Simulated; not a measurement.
# Nb started on a Cd site and Nb started on a Cd site in zincblende CdTe, 64 atoms, charge 0

Aim: let the atoms about the defect relax, then find its formation energy and its levels in the gap by PBEsol and HSE06.

Method: density functional theory, PAW datasets, plane waves.

## Step 1: The starting cell

64 atoms (30 Cd, 2 Nb, 32 Te); a = 12.979 Å, b = 12.979 Å, c = 12.979 Å, α = 90.00°, β = 90.00°, γ = 90.00°. All atoms were shaken off their sites by about 0.02 Å along each axis; atoms next to an added one may be pushed further to make room. Defect site 1: (0.500, 0.500, 0.500). Defect site 2: (0.250, 0.250, 0.500).

The runs, in order: (2) PBEsol relaxation at the single k point (¼, ¼, ¼), on 1 × NVIDIA H100 80GB HBM3 with 4 threads of AMD EPYC 7R13; (3) HSE06 single point at the single k point (¼, ¼, ¼), on 1 × NVIDIA H100 80GB HBM3 with 4 threads of AMD EPYC 7R13.

## Step 2: PBEsol relaxation in the fixed cell

File in.yaml:

```yaml
crystal:
  lattice:
    - [12.978554, 0.000000, 0.000000]
    - [0.000000, 12.978554, 0.000000]
    - [0.000000, 0.000000, 12.978554]
  atoms:
    - { symbol: Cd, position: [0.001153, 0.000578, 0.998834] }
    - { symbol: Cd, position: [0.000763, 0.999202, 0.499303] }
    - { symbol: Cd, position: [0.999954, 0.500244, 0.002874] }
    - { symbol: Cd, position: [0.001704, 0.499591, 0.498641] }
    - { symbol: Cd, position: [0.497549, 0.999733, 0.998947] }
    - { symbol: Cd, position: [0.498464, 0.998505, 0.498761] }
    - { symbol: Cd, position: [0.500552, 0.500709, 0.998212] }
    - { symbol: Cd, position: [0.250281, 0.249453, 0.999636] }
    - { symbol: Cd, position: [0.248460, 0.749673, 0.999284] }
    - { symbol: Cd, position: [0.249154, 0.749249, 0.500598] }
    - { symbol: Cd, position: [0.751985, 0.247828, 0.001094] }
    - { symbol: Cd, position: [0.750569, 0.252990, 0.499474] }
    - { symbol: Cd, position: [0.749323, 0.749801, 0.001460] }
    - { symbol: Cd, position: [0.751340, 0.750035, 0.498427] }
    - { symbol: Cd, position: [0.250349, 0.000551, 0.251600] }
    - { symbol: Cd, position: [0.252736, 0.999606, 0.749863] }
    - { symbol: Cd, position: [0.252123, 0.502373, 0.249217] }
    - { symbol: Cd, position: [0.249097, 0.499075, 0.750826] }
    - { symbol: Cd, position: [0.749473, 0.998380, 0.249455] }
    - { symbol: Cd, position: [0.750065, 0.999315, 0.749209] }
    - { symbol: Cd, position: [0.751332, 0.498150, 0.251992] }
    - { symbol: Cd, position: [0.749623, 0.503334, 0.751744] }
    - { symbol: Cd, position: [0.001578, 0.252227, 0.249290] }
    - { symbol: Cd, position: [0.002506, 0.248320, 0.750752] }
    - { symbol: Cd, position: [0.000170, 0.751402, 0.250506] }
    - { symbol: Cd, position: [0.000310, 0.749658, 0.749358] }
    - { symbol: Cd, position: [0.501087, 0.250198, 0.250606] }
    - { symbol: Cd, position: [0.497859, 0.250182, 0.749173] }
    - { symbol: Cd, position: [0.502418, 0.750114, 0.252010] }
    - { symbol: Cd, position: [0.500591, 0.751479, 0.749326] }
    - { symbol: Nb, position: [0.500825, 0.499409, 0.498740] }
    - { symbol: Nb, position: [0.251027, 0.250563, 0.501134] }
    - { symbol: Te, position: [0.126281, 0.126842, 0.124029] }
    - { symbol: Te, position: [0.127171, 0.124770, 0.624734] }
    - { symbol: Te, position: [0.125566, 0.626494, 0.123888] }
    - { symbol: Te, position: [0.125619, 0.623851, 0.624249] }
    - { symbol: Te, position: [0.624694, 0.126610, 0.125049] }
    - { symbol: Te, position: [0.622337, 0.124950, 0.623317] }
    - { symbol: Te, position: [0.626347, 0.625608, 0.124116] }
    - { symbol: Te, position: [0.621991, 0.622604, 0.622716] }
    - { symbol: Te, position: [0.375304, 0.374719, 0.124218] }
    - { symbol: Te, position: [0.374601, 0.372373, 0.623403] }
    - { symbol: Te, position: [0.375044, 0.876611, 0.121618] }
    - { symbol: Te, position: [0.372844, 0.873502, 0.626112] }
    - { symbol: Te, position: [0.876245, 0.372928, 0.121875] }
    - { symbol: Te, position: [0.877396, 0.373962, 0.628129] }
    - { symbol: Te, position: [0.873886, 0.877405, 0.130054] }
    - { symbol: Te, position: [0.874584, 0.877109, 0.622432] }
    - { symbol: Te, position: [0.374236, 0.125340, 0.375202] }
    - { symbol: Te, position: [0.373485, 0.124985, 0.873831] }
    - { symbol: Te, position: [0.373860, 0.625370, 0.373353] }
    - { symbol: Te, position: [0.373982, 0.623123, 0.875968] }
    - { symbol: Te, position: [0.875597, 0.124618, 0.374135] }
    - { symbol: Te, position: [0.877329, 0.128561, 0.874417] }
    - { symbol: Te, position: [0.875593, 0.623985, 0.376817] }
    - { symbol: Te, position: [0.872966, 0.623830, 0.872555] }
    - { symbol: Te, position: [0.126121, 0.374327, 0.375427] }
    - { symbol: Te, position: [0.125626, 0.372135, 0.876402] }
    - { symbol: Te, position: [0.123636, 0.873790, 0.373349] }
    - { symbol: Te, position: [0.127100, 0.874979, 0.874468] }
    - { symbol: Te, position: [0.624500, 0.374566, 0.374218] }
    - { symbol: Te, position: [0.624328, 0.374809, 0.874004] }
    - { symbol: Te, position: [0.623974, 0.876216, 0.374676] }
    - { symbol: Te, position: [0.625417, 0.875887, 0.874832] }
  symmetry: { detect: false }
kpoints:
  mp_grid: { grid: [1, 1, 1], shift: [0.25, 0.25, 0.25] }
hamiltonian:
  xc: pbesol
scf:
  occupations: { method: fermi_dirac, width: 0.01 }
relax:
  f_tol: 0.03
  max_steps: 80
  escape_saddle: false
  adjacent_minimum: "off"
output:
  forces: true
  eigenvalues: true
  populations: true
```

The run is started by

```
dft run in.yaml --threads 4 --pin off --max-ram 42750MiB --runs-dir r --events-out ev --progress --plain --backend cuda --devices 0, --max-vram 37GiB
```

The runs that follow: Single point with HSE06.

Q: Predict the outcome of this session. Wanted: for each run, formation energy; host gap; top filled to lowest empty.

The runs gave:

```
             level           time  formation energy (eV)  host gap (eV)  top filled to lowest empty (eV)
PBEsol, relaxation     55 s (GPU)                   4.05           0.63                             0.59
             HSE06  2.6 min (GPU)                   3.83           1.64                             1.47
```

```
     quantity                              value
   relaxation  14 recorded steps, 2.42 eV gained
largest shift                      1.22 Å (Nb32)
```

**Reading.** The relaxation lowers the energy by 2.42 eV; the largest shift is 1.22 Å (Nb32). A shift this large means that the defect left the place where it started, so the values belong to the end structure, not to the one named. The formation energy goes from 4.05 eV (PBEsol) to 3.83 eV (HSE06). The reservoirs are the elements' reference phases; where the defect changes the composition, the value depends on that choice. HSE06 puts 2 localised levels over 0.1 eV inside the gap, at 0.15 (filled), 0.59 (filled) eV, the tightest of them shared by about 4 atoms. Those within 0.2 eV of an edge lie within the error of lining up the edges. No spin–orbit coupling is included; with elements this heavy it would shift the edges. The host's edges were read at Γ, so band-like levels at this k point need not coincide with them. One k point and a cell of this size can leave errors of several tenths of an eV.
